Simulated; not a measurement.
# GaAsSe2: what a guessed cell relaxes into, part 3 of 3

The task: take a trial cell of GaAsSe2 to zero force and stress.

DFT PBE, scalar-relativistic, plane waves, PAW. Earlier steps stand in the parts before.

**5. Full relaxation**

The end of the coarse run is made exact in the group found at a tolerance of 0.06 Å and reduced to its primitive cell.

Contents of input.yaml:

```yaml
crystal:
  lattice:
    - [4.9495793849, 0.0, 0.0]
    - [-2.4747896924, 4.2864614854, 0.0]
    - [0.0, 0.0, 5.3226308097]
  atoms:
    - { symbol: Ga, position: [0.0, 0.0, 0.5] }
    - { symbol: As, position: [0.0, 0.0, 0.0] }
    - { symbol: Se, position: [0.3333333333, 0.6666666667, 0.0] }
    - { symbol: Se, position: [0.6666666667, 0.3333333333, 0.0] }
basis:
  ecutwfc: 420
kpoints:
  mp_grid: { grid: [12, 12, 10] }
hamiltonian:
  xc: pbe
scf:
  occupations: { method: gaussian, width: 0.1 }
output:
  forces: true
  stress: true
  eigenvalues: true
  write_density: true
  write_potential: true
  elf: true
  volumetric_format: npy
relax:
  adjacent_minimum: "off"
  f_tol: 0.01
  max_steps: 80
  cell: { stress_tol: 0.05 }
```

Command:

```bash
$ dft run input.yaml --threads 1 --pin off --max-ram 2560MiB --backend cpu --events-out ev --progress --plain --runs-dir out
```

Output:

```text
Warning: RAYON_NUM_THREADS=1 ignored (pool sized by the plan → 1); use --threads N
Engine: dft, x86_64-unknown-linux-gnu
Pseudopotentials: kind: paw
Pseudopotential: Ga, paw, valence charge 13, recommended cutoff 420 eV (normal), Ga.paw
Pseudopotential: As, paw, valence charge 15, recommended cutoff 420 eV (normal), As.paw
Pseudopotential: Se, paw, valence charge 16, recommended cutoff 420 eV (normal), Se.paw
Functional definition: PBE
  parameter kappa = 0.804
  parameter beta = 0.06672455060314922
  exchange = pbe_x(kappa = kappa, mu = beta*pi^2/3)
  correlation = pbe_c(beta = beta)
Crystal: 4 atoms, lattice volume = 112.926 Å³
Basis set: ecut = 420 eV, 2183 PW (Γ), exchange–correlation on 72×72×72 points (8 copies of the dense FFT grid, shifted against one another)
Bands: 36, of which v1, the nominal top of the filled ones, is band 30 counted from 1 (29 counted from 0)
Symmetry: 24 space group operations
Space group: P6/mmm (ITA 191), of the structure as read, at distance tolerance 4.8e-5 Å
k-points: 114 of 1440
Non-local potential: Ga, projectors of the file, l = 0: 2, l = 1: 2, l = 2: 3, l = 3: 1
Non-local potential: As, projectors of the file, l = 0: 2, l = 1: 2, l = 2: 3, l = 3: 1
Non-local potential: Se, projectors of the file, l = 0: 2, l = 1: 2, l = 2: 3, l = 3: 1
PAW form: soft (Blöchl's): semilocal exchange-correlation on the pseudo side does not see the compensation charge
PAW one-centre angular grid: Ga, 590 points (default); XC on 64 Gauss nodes
PAW one-centre angular grid: As, 590 points (default); XC on 64 Gauss nodes
PAW one-centre angular grid: Se, 590 points (default); XC on 64 Gauss nodes
Initial density: superposition of atomic densities (neutral atoms: chi_scale 0, normalization atom), corrected by the library's trained network
Initial wavefunctions: pseudopotential atomic-orbital guess
Functional: x = pbe(κ = 0.804, μ = 0.2195149727645171), c = pbe(β = 0.06672455060314922)
SCF iter   1: F=—  HF=-19575.907178 eV  |F-HF|=—  |Δ(HF+E_count)|=         —  Δρ=4.54e-3  dr2=3.21e-2  ethr=1.77e-3  ⟨swp⟩=5.8  Hψ=15242  notcnv=0
preconditioner: auto → LDOS  [metal: Δε(μ)=0.042 eV  Ē_g=11.595 eV  σ=0.100 eV  W_gap=0.23  n_scr=22 (ndim 8)  ℏωp=19.1 eV  f_vac=0.177  D(μ)=2.05/eV (n_scr^D=8)  β→1.0]
SCF iter   2: F=—  HF=-19575.899691 eV  |F-HF|=—  |Δ(HF+E_count)|=   7.49e-3  Δρ=1.48e-3  dr2=2.46e-3  ethr=5.35e-5  ⟨swp⟩=2.0  Hψ=6297  notcnv=0  defer=49
SCF iter   3: F=—  HF=-19575.899177 eV  |F-HF|=—  |Δ(HF+E_count)|=   5.14e-4  Δρ=3.76e-4  dr2=1.80e-4  ethr=4.09e-6  ⟨swp⟩=2.0  Hψ=6165  notcnv=0  defer=49
SCF iter   4: F=—  HF=-19575.899142 eV  |F-HF|=—  |Δ(HF+E_count)|=   3.46e-5  Δρ=1.95e-4  dr2=2.90e-5  ethr=2.99e-7  ⟨swp⟩=2.0  Hψ=6252  notcnv=0  defer=49
SCF iter   5: F=—  HF=-19575.899089 eV  |F-HF|=—  |Δ(HF+E_count)|=   5.33e-5  Δρ=3.87e-5  dr2=1.37e-6  ethr=4.83e-8  ⟨swp⟩=2.0  Hψ=5529  notcnv=0  defer=49
SCF iter   6: F=—  HF=-19575.899088 eV  |F-HF|=—  |Δ(HF+E_count)|=   7.92e-7  Δρ=1.04e-5  dr2=1.16e-7  ethr=2.29e-9  ⟨swp⟩=2.0  Hψ=6258  notcnv=0  defer=49
SCF iter   7: F=-19575.899088 eV  HF=-19575.899088 eV  |F-HF|=3.92e-9  |Δ(HF+E_count)|=   3.74e-9  Δρ=1.87e-6  dr2=3.36e-9  ethr=1.67e-10  ⟨swp⟩=11.9  Hψ=27053  notcnv=0
SCF 1 converged in 7 iterations: F = -19575.899088 eV  dr2 = 3.36e-9
relax step   1: F+E_penalty+E_count = -19575.89908783 eV  Δ(F+E_penalty+E_count) = +0.000e0 eV  max|allowed force component| = 2.313e-17 eV/Å  Δτ_max = 0.0000 Å  P = +0.046 GPa  Ω = 112.926 Å³  (7 SCF iters, dr2 threshold 1.00e-7 eV, accepted)
Crystal: 4 atoms, lattice volume = 113.147 Å³
Basis set: ecut = 420 eV, 2219 PW (Γ), exchange–correlation on 72×72×72 points (8 copies of the dense FFT grid, shifted against one another)
Initial density: handed on by an earlier stage of this run
Initial wavefunctions: those handed on with the density
iter 1 solved again at ethr=1.11e-6 eV; its pass at ethr=3.10e-3 eV (dr2=6.65e-4 eV) is discarded
SCF iter   1: F=—  HF=-19575.903253 eV  |F-HF|=—  |Δ(HF+E_count)|=         —  Δρ=5.08e-4  dr2=7.14e-4  ethr=1.11e-6  ⟨swp⟩=2.0  Hψ=20286  notcnv=0
preconditioner: auto → LDOS  [metal: Δε(μ)=0.008 eV  Ē_g=11.573 eV  σ=0.100 eV  W_gap=0.05  n_scr=22 (ndim 8)  ℏωp=19.1 eV  f_vac=0.172  D(μ)=3.09/eV (n_scr^D=20)  β→1.0]
SCF iter   2: F=—  HF=-19575.903132 eV  |F-HF|=—  |Δ(HF+E_count)|=   1.22e-4  Δρ=2.15e-4  dr2=3.24e-5  ethr=1.11e-6  ⟨swp⟩=2.0  Hψ=5608  notcnv=0
SCF iter   3: F=—  HF=-19575.903117 eV  |F-HF|=—  |Δ(HF+E_count)|=   1.54e-5  Δρ=1.91e-4  dr2=2.79e-5  ethr=5.39e-8  ⟨swp⟩=2.2  Hψ=7560  notcnv=0
SCF iter   4: F=—  HF=-19575.903086 eV  |F-HF|=—  |Δ(HF+E_count)|=   3.08e-5  Δρ=2.12e-5  dr2=4.59e-7  ethr=4.65e-8  ⟨swp⟩=2.0  Hψ=5638  notcnv=0
SCF iter   5: F=-19575.903085 eV  HF=-19575.903086 eV  |F-HF|=1.44e-7  |Δ(HF+E_count)|=   2.03e-7  Δρ=5.67e-6  dr2=4.28e-8  ethr=6.67e-10  ⟨swp⟩=9.6  Hψ=34349  notcnv=0
SCF 2 converged in 5 iterations: F = -19575.903085 eV  dr2 = 4.28e-8
relax step   2: F+E_penalty+E_count = -19575.90308540 eV  Δ(F+E_penalty+E_count) = -3.998e-3 eV  max|allowed force component| = 2.660e-17 eV/Å  Δτ_max = 0.0000 Å  P = -0.214 GPa  Ω = 113.147 Å³  energy of the carried Pulay correction = -3.134e-5 eV  (5 SCF iters, dr2 threshold 4.00e-7 eV, accepted)
Crystal: 4 atoms, lattice volume = 112.200 Å³
iter 1 solved again at ethr=4.53e-7 eV; its pass at ethr=3.10e-3 eV (dr2=2.72e-4 eV) is discarded
SCF iter   1: F=—  HF=-19575.904178 eV  |F-HF|=—  |Δ(HF+E_count)|=         —  Δρ=3.77e-4  dr2=2.83e-4  ethr=4.53e-7  ⟨swp⟩=3.3  Hψ=20462  notcnv=0
preconditioner: auto → LDOS  [metal: Δε(μ)=0.018 eV  Ē_g=11.611 eV  σ=0.100 eV  W_gap=0.10  n_scr=22 (ndim 8)  ℏωp=19.2 eV  f_vac=0.170  D(μ)=3.18/eV (n_scr^D=20)  β→1.0]
SCF iter   2: F=—  HF=-19575.904108 eV  |F-HF|=—  |Δ(HF+E_count)|=   6.95e-5  Δρ=6.08e-5  dr2=3.98e-6  ethr=4.53e-7  ⟨swp⟩=2.0  Hψ=4490  notcnv=0
SCF iter   3: F=—  HF=-19575.904110 eV  |F-HF|=—  |Δ(HF+E_count)|=   1.66e-6  Δρ=2.40e-5  dr2=1.30e-6  ethr=5.66e-10  ⟨swp⟩=11.0  Hψ=37188  notcnv=0
SCF iter   4: F=-19575.904109 eV  HF=-19575.904110 eV  |F-HF|=1.75e-7  |Δ(HF+E_count)|=   4.49e-7  Δρ=1.03e-5  dr2=1.11e-7  ethr=5.66e-10  ⟨swp⟩=6.1  Hψ=27918  notcnv=0
SCF 3 converged in 4 iterations: F = -19575.904109 eV  dr2 = 1.11e-7
relax step   3: F+E_penalty+E_count = -19575.90410944 eV  Δ(F+E_penalty+E_count) = -1.024e-3 eV  max|allowed force component| = 1.041e-17 eV/Å  Δτ_max = 0.0000 Å  P = +0.022 GPa  Ω = 112.200 Å³  energy of the carried Pulay correction = +5.057e-5 eV  (4 SCF iters, dr2 threshold 3.40e-7 eV, accepted)
Initial wavefunctions: pseudopotential atomic-orbital guess (no wavefunctions were taken with the density)
iter 1 solved again at ethr=7.37e-8 eV; its pass at ethr=3.10e-3 eV (dr2=4.42e-5 eV) is discarded
SCF iter   1: F=—  HF=-19575.904068 eV  |F-HF|=—  |Δ(HF+E_count)|=         —  Δρ=2.49e-5  dr2=1.26e-7  ethr=7.37e-8  ⟨swp⟩=3.0  Hψ=25766  notcnv=0
preconditioner: auto → LDOS  [metal: Δε(μ)=0.015 eV  Ē_g=11.612 eV  σ=0.100 eV  W_gap=0.09  n_scr=22 (ndim 8)  ℏωp=19.2 eV  f_vac=0.169  D(μ)=3.21/eV (n_scr^D=20)  β→1.0]
SCF iter   2: F=—  HF=-19575.904058 eV  |F-HF|=—  |Δ(HF+E_count)|=   1.04e-5  Δρ=1.17e-5  dr2=1.55e-7  ethr=2.09e-10  ⟨swp⟩=2.1  Hψ=7553  notcnv=0
SCF iter   3: F=—  HF=-19575.904058 eV  |F-HF|=—  |Δ(HF+E_count)|=   1.51e-7  Δρ=3.89e-6  dr2=1.61e-8  ethr=2.09e-10  ⟨swp⟩=2.0  Hψ=7495  notcnv=0
SCF iter   4: F=—  HF=-19575.904058 eV  |F-HF|=—  |Δ(HF+E_count)|=   2.05e-9  Δρ=2.11e-6  dr2=6.30e-9  ethr=2.68e-11  ⟨swp⟩=2.0  Hψ=6337  notcnv=0
SCF iter   5: F=—  HF=-19575.904058 eV  |F-HF|=—  |Δ(HF+E_count)|=   1.38e-8  Δρ=1.17e-6  dr2=1.42e-9  ethr=1.05e-11  ⟨swp⟩=2.1  Hψ=6221  notcnv=0
SCF iter   6: F=—  HF=-19575.904058 eV  |F-HF|=—  |Δ(HF+E_count)|=   8.73e-9  Δρ=3.06e-7  dr2=9.15e-11  ethr=2.37e-12  ⟨swp⟩=2.0  Hψ=5607  notcnv=0
SCF iter   7: F=-19575.904058 eV  HF=-19575.904058 eV  |F-HF|=1.46e-11  |Δ(HF+E_count)|=  7.02e-10  Δρ=3.84e-8  dr2=1.62e-12  ethr=1.00e-12  ⟨swp⟩=5.6  Hψ=17385  notcnv=0
SCF 4 converged in 7 iterations: F = -19575.904058 eV  dr2 = 1.62e-12
relax step   4: F+E_penalty+E_count = -19575.90405762 eV  Δ(F+E_penalty+E_count) = +5.182e-5 eV  max|allowed force component| = 4.626e-18 eV/Å  Δτ_max = 0.0000 Å  P = +0.022 GPa  Ω = 112.200 Å³  stress off target by 4.30e-2 GPa  SCF on the basis re-selected at this cell (its energy is not comparable with the rows above)  (7 SCF iters)
basis re-selected at this cell: Δ(F+E_penalty+E_count) = +5.182e-5 eV, ΔP = +0.000 GPa vs the last step (what re-selecting the basis moved, of the pressure what is left beyond the Pulay correction that the steps carried, after the strain that the cell walked since its last selection, with what the two solves' SCF thresholds leave and, on support functions, any second-order correction that the steps lacked; it is no measure of the basis error at this ecutwfc). This SCF's stress stands 4.30e-2 GPa from its target on what of the cell is left free (relax.cell.stress_tol is 5.00e-2 GPa) and its largest allowed force component is 4.63e-18 eV/Å (relax.f_tol is 1.00e-2 eV/Å): within both
SCF converged after 7 iterations
Free energy (F): -19575.904058 eV
Harris-Foulkes:  -19575.904058 eV  (|F-HF|=1.46e-11)
Internal energy: -19575.888020 eV  (E = F + TS)
E sigma→0 (E₀):  -19575.896039 eV
Entropy (-TS):   -0.016038 eV (-4.009 meV/atom)
Fermi energy:    6.418786 eV
--- Per-component energies (eV) ---
  E_band       = -1198.982294
  E_kinetic    = 448.199438
  E_local      = -9946.898412  (includes V_loc(G=0)·N_el)
  E_nonlocal   = -1439.307757
  E_hartree    = 4901.040506
  E_xc         = -354.686676
  E_vxc        = -330.158717  (∫ρ·V_xc dr)
  E_paw        = -7641.223632  (= ΣΔE_a)
  E_vpaw       = 267.103392  (= ΣTr[D̂ρ^β])
  E_aug_tail   = -0.001281  (compensation charges beyond the density's cutoff)
  E_ewald      = -5543.010207
  E_smearing   = -0.016038  (= −TS)
  E_closure    = -0.000000  (closes the sum)
  Σ components = -19575.904058   (vs F -19575.904058, Δ=0.00e0)
--- Forces (eV/Å), atoms counted from 1 ---
  atom   1  Ga     0.00000000    -0.00000000     0.00000000
  atom   2  As    -0.00000000     0.00000000     0.00000000
  atom   3  Se     0.00000000     0.00000000    -0.00000000
  atom   4  Se    -0.00000000    -0.00000000     0.00000000
  max |Σ_I F_I| component: 3.47e-18 eV/Å
--- Stress (GPa, compression-positive) ---
        0.042962      -0.000000      -0.000000
       -0.000000       0.042962      -0.000000
       -0.000000      -0.000000      -0.020007
  P = ⅓ Tr σ = 0.0220 GPa (0.220 kbar)
--- Band table (eV; the first three rows and the last of 114) ---
  k-point 0: bands = ["-41.5397", "-41.5397", "-41.5321", "-41.5321", "-41.3336", "-41.3336", "-41.3298", "-41.3298", "-41.2690", "-41.2601", "-29.7702", "-29.7702", "-29.6949", "-29.6949", "-29.6763", "-8.8583", "-8.8292", "-8.8292", "-8.7311", "-8.7311", "-8.2636", "-4.4656", "-3.1423", "1.8353", "2.2162", "2.2305", "2.2305", "2.5285", "2.5285", "5.6038", "6.5128", "9.6603", "9.6603", "11.5844", "11.5844", "11.7051"]
  k-point 1: bands = ["-41.5397", "-41.5397", "-41.5321", "-41.5321", "-41.3336", "-41.3336", "-41.3298", "-41.3298", "-41.2690", "-41.2601", "-29.7702", "-29.7702", "-29.6949", "-29.6949", "-29.6762", "-8.8492", "-8.8292", "-8.8292", "-8.7313", "-8.7313", "-8.2678", "-4.4647", "-3.1315", "1.1793", "2.2330", "2.2330", "2.5417", "2.5417", "2.9485", "5.6239", "6.4918", "9.5216", "9.5216", "11.5229", "11.5229", "11.8809"]
  k-point 2: bands = ["-41.5397", "-41.5397", "-41.5321", "-41.5321", "-41.3336", "-41.3336", "-41.3298", "-41.3298", "-41.2690", "-41.2601", "-29.7702", "-29.7702", "-29.6949", "-29.6949", "-29.6761", "-8.8291", "-8.8291", "-8.8245", "-8.7319", "-8.7319", "-8.2795", "-4.4624", "-3.1011", "0.4927", "2.2394", "2.2394", "2.5772", "2.5772", "3.7813", "5.7894", "6.4377", "9.1997", "9.1997", "11.4396", "11.4396", "12.3814"]
  k-point 113: bands = ["-41.5440", "-41.5360", "-41.5360", "-41.5278", "-41.3339", "-41.3317", "-41.3317", "-41.3295", "-41.2644", "-41.2644", "-29.7701", "-29.7701", "-29.6949", "-29.6949", "-29.6758", "-8.8282", "-8.8282", "-8.7509", "-8.7364", "-8.7364", "-6.4644", "-6.4644", "-5.0118", "0.1234", "3.1778", "3.1778", "3.1790", "3.9977", "3.9977", "8.4122", "8.6453", "8.8573", "8.8573", "9.2614", "9.2614", "10.1646"]
--- Relaxed structure (3 steps of the walk, 3 accepted, 1 SCFs on fresh bases) ---
  F+E_penalty+E_count = -19575.90405762 eV   max|allowed force component| = 4.626e-18 eV/Å   (the final SCF, on the basis selected at the relaxed cell)
  cell:  # Å, volume = 112.2001 Å³
    - [4.9683042029393345, -2.897666401146597e-11, 0.0]
    - [-2.4841521014445727, 4.302677653488949, 0.0]
    - [0.0, 0.0, 5.248631674332125]
  atoms:
    - { symbol: Ga, position: [-2.0275140305388857e-35, -2.4337371437229966e-35, 0.5000000000000001] }
    - { symbol: As, position: [-6.841223867140619e-35, -1.684894945691002e-35, 0.0] }
    - { symbol: Se, position: [0.3333333333333333, 0.6666666666666667, 0.0] }
    - { symbol: Se, position: [0.6666666666666667, 0.3333333333333333, 0.0] }
```

Wall time 67 s (1 thread of Intel Xeon Platinum 8488C (Sapphire Rapids), shared host); peak memory 0.71 GiB.

Relaxation path:

```csv
step,E - E(step 1) (eV/cell),largest force component (eV/Å),pressure (GPa),volume (Å³)
1,0.0000,0.0000,0.05,112.93
2,-0.0040,0.0000,-0.21,113.15
3,-0.0050,0.0000,0.02,112.20
4,-0.0050,0.0000,0.02,112.20
```

Step 1 is the start. Step 4 repeats the geometry before it on a plane-wave basis chosen anew for that cell, so its energy need not be comparable with the rows above.

|  | before | after | change |
| --- | --- | --- | --- |
| a (Å) | 4.950 | 4.968 | +0.4 % |
| b (Å) | 4.950 | 4.968 | +0.4 % |
| c (Å) | 5.323 | 5.249 | -1.4 % |
| volume (Å³/atom) | 28.23 | 28.05 | -0.6 % |
| shortest distance (Å) | 2.661 | 2.624 | -1.4 % |
| space group (0.01 Å) | P6/mmm | P6/mmm | same |

The run keeps the 24 symmetry operations of the start, so it could not have lowered the symmetry.

Density in a lattice plane of the grid's cell (edges 4.97 and 4.97 Å, at 0.000 of the third edge), which holds As and Se.

Ten even steps from '0' (0.18 e/Å³) to '9' (37.08 e/Å³):
```
531000000000000000000136
100000000000000000000022
000000000000000000000000
000000000000000000000000
000000012321000000000000
000000148731000000000000
000001389620000000000000
000001354200000000000000
000000111000000000000000
000000000000000000000000
000000000000000011100000
000000000000000245310000
000000000000002698310000
000000000000013784100000
000000000000012321000000
000000000000000000000000
000000000000000000000000
122000000000000000000000
563100000000000000000013
962000000000000000000026
```
Columns run along the first of these edges and rows up along the second, over one cell in 24 and 20 even steps from the bottom left corner. Atoms in the plane (fractional): As at (1.00, 1.00), Se at (0.33, 0.67), Se at (0.67, 0.33).

ELF in the same plane.

Ten even steps from ' ' (0.16) to '@' (0.72):
```
::::++####++--::::--======----::::--++####++::..
==**####++----==**########**++==--==**####++----
####**++====**%%@@@@@@@@@@%%##++--==**##%%##**##
##++==--++##@@@@@@%%%%@@@@@@%%++--==++**########
==--::==##@@@@##++--++##@@@@##==::--==++++****++
....--**@@@@##--    --##@@%%**--....::--====--::
..::++%%@@%%==    ..++@@@@##==....::--====--::..
..--**@@@@##==::--**%%@@##==::::--++**##**++==::
::--**@@@@%%##**%%@@@@##==::--++##%%@@@@@@##++--
::--**%%@@@@@@@@@@%%**==--==**%%@@@@@@@@@@%%**--
::--++##@@@@@@%%##++--::==##@@@@%%**##%%@@@@**--
..::==++**##**++--::::==##@@%%**--::==##@@@@**--
....::--====--::....==##@@@@++..    ==%%@@%%++::
..::--====--::....--**%%@@##--    --##@@@@**--..
==++****++++==--::==##@@@@##++--++##@@@@##==::--
##########**++==--++%%@@@@@@%%%%@@@@@@##++--==++
####**##%%##**==--++##%%@@@@@@@@@@%%**====++**##
==----++####**==--==++**########**==----++####**
::..::++####++--::::----======--::::--++####++::
++..::**##**==::......::::::......::==**##**::..
```
Columns run along the first of these edges and rows up along the second, over one cell in 24 and 20 even steps from the bottom left corner. Atoms in the plane (fractional): As at (1.00, 1.00), Se at (0.33, 0.67), Se at (0.67, 0.33).

Both are smooth fields of the valence electrons: close to the nuclei they are not physical.

The highest ELF values outside the cores: 0.89 beside Se, off the lines to its neighbours, 1.0 Å from Se; 0.74 on the As–Ga line, 1.0 Å from As.

**6. Results**

What follows sums up all 3 parts. Changes of volume or cell count from the first structure of part 1.

| quantity | value |
| --- | --- |
| symmetry at the end (tolerance 0.05 Å) | space group P6/mmm (No. 191) |
| conventional cell | a = 4.968 Å, b = 4.968 Å, c = 5.249 Å, α = 90.00°, β = 90.00°, γ = 120.00° |
| volume | 28.05 Å³/atom |
| energy over the elements | +0.35 eV/atom |
| gap on the mesh | none (metal) |

The space group P6/mmm (No. 191) is kept, and the volume per atom shrinks by 35.8 % from the first guess. With a positive formation energy it can't be a ground state. No finished test with a distortion of lower symmetry is shown, so the end may be a saddle point.
